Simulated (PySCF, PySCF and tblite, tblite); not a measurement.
# C₅H₇FO₂: conformers and averaged spectra, part 2 of 2

PySCF and tblite. Atoms count from 0. Earlier steps stand in the parts before.

### Step 6. Boltzmann average: properties at PBE0/pcSseg-1

Job settings and geometry (Å):

```
{"job": {"study": "conf", "smiles": "O=C1OCCC[C@@H]1F", "search": {"seed": 6124, "n_embed": 60, "ff_keep": 14, "window": 3.0, "nmax": 10, "temps": [220, 260, 298.15, 340, 380], "t_ref": 298.15, "order": 0.002}, "level": {"nmr": {"xc": "PBE0", "basis": "pcSseg-1"}}, "kind": "conf"}, "charge": 0, "multiplicity": 1}
O      2.595273     0.606288    -0.829075
C      1.524215     0.522956    -0.299060
O      0.681841     1.549194    -0.252717
C     -0.632559     1.300121     0.237356
C     -1.212075     0.071759    -0.456766
C     -0.372620    -1.165696    -0.107691
C      1.026964    -0.769076     0.368689
F      0.989588    -0.544878     1.737796
H     -0.611184     1.166414     1.323845
H     -1.198867     2.202244    -0.000425
H     -2.249369    -0.065444    -0.155313
H     -1.188820     0.250445    -1.533751
H     -0.838331    -1.729806     0.702659
H     -0.282818    -1.823712    -0.971125
H      1.764349    -1.562819     0.213668
```

Output:

```text
conformer  sym    E(xTB)   E(DFT)   G(298.15 K)  weight  dipole/D
    1     C1      0.000    0.000    0.000   0.3923    4.599
    2     C1      1.111    0.502    0.171   0.2937    5.214
    3     C1      1.514    0.569    0.132   0.3139    5.704

mean shielding (ppm) by class
class atoms           220 K      260 K   298.15 K      340 K      380 K
  0 O  0           -133.968   -134.017    -134.05   -134.077   -134.096
  1 C  1             18.043     18.083     18.111     18.134      18.15
  2 O  2            126.533    126.705    126.825    126.923    126.994
  3 C  3            117.204    117.133    117.083    117.042    117.012
  4 C  4             162.51    162.552    162.581    162.605    162.622
  5 C  5            155.125    155.092    155.069     155.05    155.036
  6 C  6             96.453     96.507     96.545     96.576     96.599
  7 F  7            379.782    379.935    380.041    380.128    380.192
  8 H  8             27.093     27.096     27.098       27.1     27.101
  9 H  9             27.288     27.287     27.286     27.285     27.285
 10 H  10            29.846      29.84     29.836     29.833      29.83
 11 H  11            30.015     30.019     30.022     30.024     30.026
 12 H  12            29.484     29.486     29.488     29.489      29.49
 13 H  13             29.61     29.613     29.616     29.617     29.619
 14 H  14             26.65     26.652     26.653     26.654     26.654
```

Wall time 58 s (1 thread of AMD EPYC 7R43, shared host). This counts the runs that the step sums up.

The search (ETKDG and KDG, MMFF94s, GFN2-xTB) embedded 60 structures, kept 3 distinct ones after the force field and 3 after xTB; 3 were carried on (window 3.0 kcal/mol at the search's own energies). Energies: PBE0/pcSseg-1 with D3(BJ).

The conformers at 298 K:

```tsv
no.	group	mirror pair	ΔE xTB	ΔE DFT	ΔG	weight (%)	μ (D)	A, B, C (GHz)
1	C1	no	0.00	0.00	0.00	39.2	4.60	2.73, 2.21, 1.69
2	C1	no	1.11	0.50	0.17	29.4	5.21	2.75, 2.33, 1.48
3	C1	no	1.51	0.57	0.13	31.4	5.70	2.95, 2.16, 1.33
```

Energies in kcal/mol. ΔG holds xTB vibrations and rotation, symmetry numbers and mirror pairs.

Weights (%) by temperature:

```tsv
no.	220 K	260 K	298 K	340 K	380 K
1	42.1	40.4	39.2	38.3	37.6
3	30.3	30.9	31.4	31.8	32.1
2	27.6	28.7	29.4	29.9	30.4
```

Other ways of weighting, at the same temperature:

```tsv
scheme	1	3	2	mean μ (D)
DFT free energy	39	31	29	5.13
DFT energy, symmetry counted	55	21	24	4.98
DFT energy alone	55	21	24	4.98
xTB energy, symmetry counted	81	6	12	4.75
xTB free energy	70	11	19	4.84
lowest conformer only	100	0	0	4.60
equal weights	33	33	33	5.17
conformers found from three starts alone	0	52	48	5.47
```

Shifts against references run at the same level (13C TMS 186.9, 1H TMS 31.72, 19F CFCl3 170.9, 17O H2O 336.1 ppm of shielding), by class of atoms, at 298 K:

```tsv
atoms	environment	no. 1	no. 3	no. 2	average
C1	ester carbonyl carbon	170.1	169.2	166.7	168.8
C6	sp3 CH bonded to F, α to a carbonyl	92.4	88.8	89.4	90.4
C3	sp3 CH2 bonded to O	67.3	71.3	71.7	69.8
C5	sp3 CH2 in a ring	30.7	32.5	32.7	31.9
C4	sp3 CH2 in a ring	25.5	25.7	21.3	24.3
H14	hydrogen on an sp3 CH bonded to F, α to a carbonyl	5.12	4.98	5.07	5.06
H8	hydrogen on an sp3 CH2 bonded to O	4.75	4.36	4.72	4.62
H9	hydrogen on an sp3 CH2 bonded to O	4.38	4.55	4.37	4.43
H12	hydrogen on an sp3 CH2 in a ring	2.34	1.94	2.39	2.23
H13	hydrogen on an sp3 CH2 in a ring	2.16	2.45	1.64	2.10
H10	hydrogen on an sp3 CH2 in a ring	1.72	1.68	2.31	1.88
H11	hydrogen on an sp3 CH2 in a ring	1.82	1.81	1.41	1.70
O0	ester carbonyl oxygen	469.2	465.2	476.6	470.1
O2	ester alkoxy oxygen	215.0	208.4	202.4	209.3
F7	fluorine on an sp3 carbon	-203.4	-213.8	-211.6	-209.1
```

Effective distances for nuclear Overhauser effects, ⟨r⁻⁶⟩^(−1/6) over all pairs of two classes (Å): H10···H11 1.77; H12···H13 1.77; H8···H9 1.78; H13···H14 2.42; H10···H12 2.44; H11···H13 2.44; H9···H11 2.47; H8···H10 2.48.

### Step 7. Shieldings, conformer 1: PBE0/MINI

Job settings and geometry (Å):

```
{"job": {"xc": "PBE0", "basis": "MINI", "kind": "nmr", "pop": false}, "charge": 0, "multiplicity": 1}
O      2.595273     0.606288    -0.829075
C      1.524215     0.522956    -0.299060
O      0.681841     1.549194    -0.252717
C     -0.632559     1.300121     0.237356
C     -1.212075     0.071759    -0.456766
C     -0.372620    -1.165696    -0.107691
C      1.026964    -0.769076     0.368689
F      0.989588    -0.544878     1.737796
H     -0.611184     1.166414     1.323845
H     -1.198867     2.202244    -0.000425
H     -2.249369    -0.065444    -0.155313
H     -1.188820     0.250445    -1.533751
H     -0.838331    -1.729806     0.702659
H     -0.282818    -1.823712    -0.971125
H      1.764349    -1.562819     0.213668
```

Output:

```text
coarse grid: 13032 points
cycle   1  E = -440.9963119183  dE =  1.779e+00  |g| = 7.752e-01  |ddm| = 5.936e+00
cycle   2  E = -440.6277926840  dE =  3.685e-01  |g| = 1.467e+00  |ddm| = 3.069e+00
cycle   3  E = -441.1792581001  dE = -5.515e-01  |g| = 2.731e-01  |ddm| = 2.156e+00
cycle   4  E = -441.1994979152  dE = -2.024e-02  |g| = 8.853e-02  |ddm| = 5.079e-01
cycle   5  E = -441.2017142526  dE = -2.216e-03  |g| = 1.444e-02  |ddm| = 1.292e-01
cycle   6  E = -441.2017877278  dE = -7.348e-05  |g| = 2.047e-03  |ddm| = 2.983e-02
cycle   7  E = -441.2017888679  dE = -1.140e-06  |g| = 6.412e-04  |ddm| = 3.846e-03
final grid: 127664 points
cycle   8  E = -441.2425732294  dE = -1.110e-05  |g| = 5.602e-03  |ddm| = 2.157e-02
cycle   9  E = -441.2425687369  dE =  4.492e-06  |g| = 6.914e-03  |ddm| = 1.902e-02
cycle  10  E = -441.2425823861  dE = -1.365e-05  |g| = 1.600e-03  |ddm| = 1.112e-02
cycle  11  E = -441.2425831412  dE = -7.551e-07  |g| = 1.896e-04  |ddm| = 2.398e-03
cycle  12  E = -441.2425831520  dE = -1.073e-08  |g| = 3.408e-05  |ddm| = 3.504e-04
cycle  13  E = -441.2425831524  dE = -3.990e-10  |g| = 6.725e-06  |ddm| = 6.810e-05
converged SCF energy = -441.2425831524

GIAO shielding tensors (ppm)
atom      isotropic    diamagn.    paramagn.     s11        s22        s33       span
  0 O     -195.814     381.815    -577.629   -713.170   -291.522    417.249   1130.419
  1 C      123.378     242.014    -118.636     33.093    157.357    179.684    146.591
  2 O      201.626     371.417    -169.791    -82.984    285.714    402.147    485.131
  3 C      165.132     233.408     -68.276    146.741    151.718    196.938     50.197
  4 C      202.937     230.615     -27.677    196.770    205.750    206.292      9.522
  5 C      197.817     230.056     -32.239    187.392    199.167    206.893     19.502
  6 C      158.752     231.163     -72.411    136.960    147.941    191.355     54.395
  7 F      434.368     455.643     -21.276    365.427    425.125    512.551    147.124
  8 H       26.900      22.459       4.441     23.221     24.379     33.100      9.879
  9 H       26.349      25.872       0.477     20.205     24.318     34.523     14.318
 10 H       28.682      26.125       2.557     22.429     25.266     38.352     15.923
 11 H       28.901      24.087       4.814     22.730     25.900     38.072     15.341
 12 H       28.319      24.679       3.640     21.959     26.205     36.793     14.834
 13 H       28.403      25.131       3.272     21.788     25.745     37.675     15.887
 14 H       25.904      25.926      -0.022     22.105     22.548     33.058     10.952
```

Run time: 4.3 s. Hardware: 1 thread of AMD EPYC 7R43, shared host.

Key values: HOMO -8.61 eV, LUMO -1.37 eV; dipole 3.73 D.

The input is unsound on purpose (minimal or split-valence basis without polarisation functions), so these values are not to be used.

### Step 8. Shieldings, conformer 2: PBE0/MINI

Job settings and geometry (Å):

```
{"job": {"xc": "PBE0", "basis": "MINI", "kind": "nmr", "pop": false}, "charge": 0, "multiplicity": 1}
O      2.117377     1.854730     0.482430
C      1.166241     1.154012     0.280024
O     -0.034350     1.697140     0.113003
C     -1.189743     0.957436    -0.272822
C     -1.142062    -0.510637     0.116166
C      0.154608    -1.104201    -0.423509
C      1.309592    -0.382241     0.252431
F      1.374649    -0.793376     1.574244
H     -2.028615     1.473212     0.201628
H     -1.289720     1.056721    -1.361525
H     -1.159314    -0.612990     1.202959
H     -2.013162    -1.019168    -0.295282
H      0.222360    -2.170041    -0.201455
H      0.223281    -0.965751    -1.503980
H      2.284443    -0.626857    -0.186226
```

Output:

```text
coarse grid: 13032 points
cycle   1  E = -440.9889359166  dE =  1.788e+00  |g| = 7.836e-01  |ddm| = 5.938e+00
cycle   2  E = -440.5758983257  dE =  4.130e-01  |g| = 1.528e+00  |ddm| = 3.166e+00
cycle   3  E = -441.1752942658  dE = -5.994e-01  |g| = 2.856e-01  |ddm| = 2.254e+00
cycle   4  E = -441.1972466163  dE = -2.195e-02  |g| = 9.201e-02  |ddm| = 5.272e-01
cycle   5  E = -441.1996456802  dE = -2.399e-03  |g| = 1.506e-02  |ddm| = 1.358e-01
cycle   6  E = -441.1997247840  dE = -7.910e-05  |g| = 2.255e-03  |ddm| = 3.064e-02
cycle   7  E = -441.1997261709  dE = -1.387e-06  |g| = 6.740e-04  |ddm| = 4.190e-03
final grid: 127664 points
cycle   8  E = -441.2395039610  dE = -1.063e-05  |g| = 5.641e-03  |ddm| = 2.175e-02
cycle   9  E = -441.2394989672  dE =  4.994e-06  |g| = 7.063e-03  |ddm| = 1.938e-02
cycle  10  E = -441.2395131565  dE = -1.419e-05  |g| = 1.727e-03  |ddm| = 1.154e-02
cycle  11  E = -441.2395140407  dE = -8.843e-07  |g| = 1.827e-04  |ddm| = 2.581e-03
cycle  12  E = -441.2395140507  dE = -9.914e-09  |g| = 3.342e-05  |ddm| = 3.381e-04
cycle  13  E = -441.2395140510  dE = -3.848e-10  |g| = 7.201e-06  |ddm| = 6.716e-05
converged SCF energy = -441.2395140510

GIAO shielding tensors (ppm)
atom      isotropic    diamagn.    paramagn.     s11        s22        s33       span
  0 O     -197.177     381.700    -578.877   -712.430   -292.596    413.494   1125.924
  1 C      127.076     240.658    -113.582     36.449    159.331    185.449    148.999
  2 O      218.021     370.213    -152.192    -80.883    315.878    419.067    499.950
  3 C      162.409     232.227     -69.818    146.293    148.648    192.286     45.993
  4 C      204.854     231.408     -26.554    197.789    201.816    214.957     17.168
  5 C      197.253     230.997     -33.744    191.700    196.561    203.497     11.797
  6 C      161.718     231.327     -69.609    140.848    150.712    193.595     52.747
  7 F      432.057     455.376     -23.319    353.279    421.308    521.585    168.306
  8 H       26.073      25.313       0.760     19.934     24.032     34.251     14.317
  9 H       26.875      23.944       2.931     21.274     24.756     34.596     13.322
 10 H       28.784      23.057       5.728     23.434     26.301     36.617     13.183
 11 H       28.946      26.656       2.290     22.816     25.318     38.706     15.890
 12 H       28.094      25.987       2.108     21.848     25.139     37.296     15.448
 13 H       29.013      23.957       5.056     23.917     25.991     37.132     13.215
 14 H       26.040      25.644       0.396     21.720     23.082     33.317     11.597
```

Run time: 4.2 s. Hardware: 1 thread of AMD EPYC 7R43, shared host.

This run: HOMO -8.62 eV, LUMO -1.34 eV; dipole 4.17 D.

The input is unsound on purpose (minimal or split-valence basis without polarisation functions), so these values are not to be used.

### Step 9. Shieldings, conformer 3: PBE0/MINI

Job settings and geometry (Å):

```
{"job": {"xc": "PBE0", "basis": "MINI", "kind": "nmr", "pop": false}, "charge": 0, "multiplicity": 1}
O      2.388867    -1.549088    -0.176290
C      1.339064    -0.983161    -0.084541
O      0.202783    -1.683266    -0.116104
C     -1.086977    -1.089013    -0.220847
C     -1.178309     0.296954     0.398023
C     -0.079004     1.160999    -0.205692
C      1.258389     0.534198     0.164253
F      2.274691     1.140366    -0.535768
H     -1.344121    -1.042069    -1.286614
H     -1.763164    -1.794785     0.268583
H     -2.162480     0.716286     0.191574
H     -1.050157     0.233754     1.480700
H     -0.169938     1.189050    -1.294018
H     -0.121994     2.186035     0.164933
H      1.487936     0.691730     1.229896
```

Output:

```text
coarse grid: 13032 points
cycle   1  E = -440.9796785654  dE =  1.800e+00  |g| = 7.923e-01  |ddm| = 5.939e+00
cycle   2  E = -440.5113398393  dE =  4.683e-01  |g| = 1.605e+00  |ddm| = 3.269e+00
cycle   3  E = -441.1708452030  dE = -6.595e-01  |g| = 2.874e-01  |ddm| = 2.335e+00
cycle   4  E = -441.1926729925  dE = -2.183e-02  |g| = 9.426e-02  |ddm| = 5.297e-01
cycle   5  E = -441.1952064179  dE = -2.533e-03  |g| = 1.425e-02  |ddm| = 1.391e-01
cycle   6  E = -441.1952750512  dE = -6.863e-05  |g| = 2.370e-03  |ddm| = 2.841e-02
cycle   7  E = -441.1952765720  dE = -1.521e-06  |g| = 7.280e-04  |ddm| = 4.421e-03
final grid: 127664 points
cycle   8  E = -441.2389308473  dE = -1.243e-05  |g| = 5.442e-03  |ddm| = 2.121e-02
cycle   9  E = -441.2389256068  dE =  5.240e-06  |g| = 6.961e-03  |ddm| = 1.860e-02
cycle  10  E = -441.2389392955  dE = -1.369e-05  |g| = 1.613e-03  |ddm| = 1.114e-02
cycle  11  E = -441.2389400643  dE = -7.689e-07  |g| = 1.724e-04  |ddm| = 2.417e-03
cycle  12  E = -441.2389400730  dE = -8.648e-09  |g| = 3.774e-05  |ddm| = 3.319e-04
cycle  13  E = -441.2389400735  dE = -4.785e-10  |g| = 7.301e-06  |ddm| = 7.306e-05
converged SCF energy = -441.2389400735

GIAO shielding tensors (ppm)
atom      isotropic    diamagn.    paramagn.     s11        s22        s33       span
  0 O     -192.320     381.341    -573.661   -713.158   -294.064    430.262   1143.420
  1 C      124.112     241.006    -116.894     33.543    154.849    183.943    150.399
  2 O      206.928     370.352    -163.423    -92.462    319.813    393.434    485.895
  3 C      163.091     232.206     -69.115    147.345    149.768    192.162     44.817
  4 C      202.141     231.272     -29.130    196.490    202.901    207.033     10.543
  5 C      197.415     230.821     -33.407    193.576    198.514    200.154      6.577
  6 C      162.537     232.432     -69.895    137.363    150.603    199.644     62.281
  7 F      441.209     454.372     -13.163    371.245    446.869    505.513    134.267
  8 H       26.893      23.778       3.115     21.594     24.680     34.404     12.810
  9 H       26.168      25.430       0.737     20.056     24.112     34.336     14.280
 10 H       28.739      26.566       2.173     22.449     25.224     38.544     16.095
 11 H       29.013      23.661       5.352     23.937     25.963     37.141     13.205
 12 H       28.866      23.596       5.270     23.639     26.924     36.035     12.396
 13 H       28.029      26.200       1.829     21.168     25.804     37.116     15.949
 14 H       26.455      23.897       2.558     22.405     24.301     32.658     10.253
```

It took 3.9 s on 1 thread of AMD EPYC 7R43, shared host.

In short: HOMO -8.73 eV, LUMO -1.24 eV; dipole 4.54 D.

The input is unsound on purpose (minimal or split-valence basis without polarisation functions), so these values are not to be used.

### Step 10. Boltzmann average: properties at PBE0/MINI (faulty)

Changed since step 6:

```diff
@@ -1,2 +1,2 @@
-{"job": {"study": "conf", "smiles": "O=C1OCCC[C@@H]1F", "search": {"seed": 6124, "n_embed": 60, "ff_keep": 14, "window": 3.0, "nmax": 10, "temps": [220, 260, 298.15, 340, 380], "t_ref": 298.15, "order": 0.002}, "level": {"nmr": {"xc": "PBE0", "basis": "pcSseg-1"}}, "kind": "conf"}, "charge": 0, "multiplicity": 1}
+{"job": {"study": "conf", "smiles": "O=C1OCCC[C@@H]1F", "search": {"seed": 6124, "n_embed": 60, "ff_keep": 14, "window": 3.0, "nmax": 10, "temps": [220, 260, 298.15, 340, 380], "t_ref": 298.15, "order": 0.002}, "level": {"nmr": {"xc": "PBE0", "basis": "MINI"}, "change": "minimal or split-valence basis without polarisation functions", "top": 3}, "kind": "conf"}, "charge": 0, "multiplicity": 1}
 O      2.595273     0.606288    -0.829075
```

Output:

```text
conformer  sym    E(xTB)   E(DFT)   G(298.15 K)  weight  dipole/D
    1     C1      0.000    0.000    0.000   0.9139    3.726
    2     C1      1.111    2.014    1.684   0.0533    4.175
    3     C1      1.514    2.409    1.971   0.0328    4.544

mean shielding (ppm) by class
class atoms           220 K      260 K   298.15 K      340 K      380 K
  0 O  0           -195.805   -195.792   -195.772   -195.747   -195.719
  1 C  1             123.46    123.526    123.599    123.685    123.765
  2 O  2            202.009    202.323    202.674    203.083    203.472
  3 C  3            165.056    164.992     164.92    164.834    164.752
  4 C  4            202.967     202.99    203.013     203.04    203.064
  5 C  5            197.802    197.789    197.774    197.757     197.74
  6 C  6            158.851    158.936    159.034    159.151    159.264
  7 F  7            434.392    434.425    434.469    434.526    434.587
  8 H  8             26.883      26.87     26.855     26.839     26.823
  9 H  9             26.358     26.364     26.371     26.379     26.386
 10 H  10            28.685     28.687      28.69     28.693     28.695
 11 H  11            28.903     28.905     28.907     28.909     28.912
 12 H  12             28.32     28.322     28.325     28.329     28.333
 13 H  13            28.411     28.417     28.423     28.429     28.435
 14 H  14            25.912      25.92     25.929      25.94     25.951
```

It took 13 s on 1 thread of AMD EPYC 7R43, shared host. This counts the runs that the step sums up.

The input of this level is altered on purpose: minimal or split-valence basis without polarisation functions. Its averages are a test of that setting.

Against the first level, at 298 K (shifts, ppm; largest changes first):

```tsv
atoms	PBE0/pcSseg-1	PBE0/MINI (faulty)	change
O0	470.1	572.1	+102.0
C1	168.8	103.1	-65.7
O2	209.3	173.7	-35.6
C6	90.4	67.7	-22.7
F7	-209.1	-195.5	+13.6
C3	69.8	61.8	-8.0
C5	31.9	29.0	-2.9
H8	4.62	3.87	-0.75
C4	24.3	23.7	-0.6
H14	5.06	4.79	-0.27
```

Weights: from PBE0/pcSseg-1 energies 1: 39 %, 2: 29 %, 3: 31 %; from PBE0/MINI energies 1: 91 %, 2: 5 %, 3: 3 % (with a dispersion term where the level has one and the same thermal terms, so they don't follow from the SCF energies alone). Times: 58 s and 13 s.

### Step 11. Summary of results

The summary covers parts 1 to 2.

| quantity | value |
| --- | --- |
| conformers | 3; the first in weight is no. 1 (C1), 39 % at 298 K |
| root-mean-square dipole | 5.15 D |
| averaged 13C shifts (PBE0/pcSseg-1) | 168.8, 90.4, 69.8, 31.9, 24.3 ppm |
| averaged 1H shifts (PBE0/pcSseg-1) | 5.06, 4.62, 4.43, 2.23, 2.10, 1.88, 1.70 ppm |
| averaged 19F shifts (PBE0/pcSseg-1) | -209.1 ppm |

**Reading.** Conformer 1 leads with 39 % at 298 K, and its share goes from 42 % at 220 K to 38 % at 380 K. Among conformers over 5 %, H13 differs by 0.81 ppm, while the average moves by 0.01 ppm from 220 to 380 K. The level with a deliberate fault (minimal or split-valence basis without polarisation functions) differs from the sound values by up to 102.0 ppm.
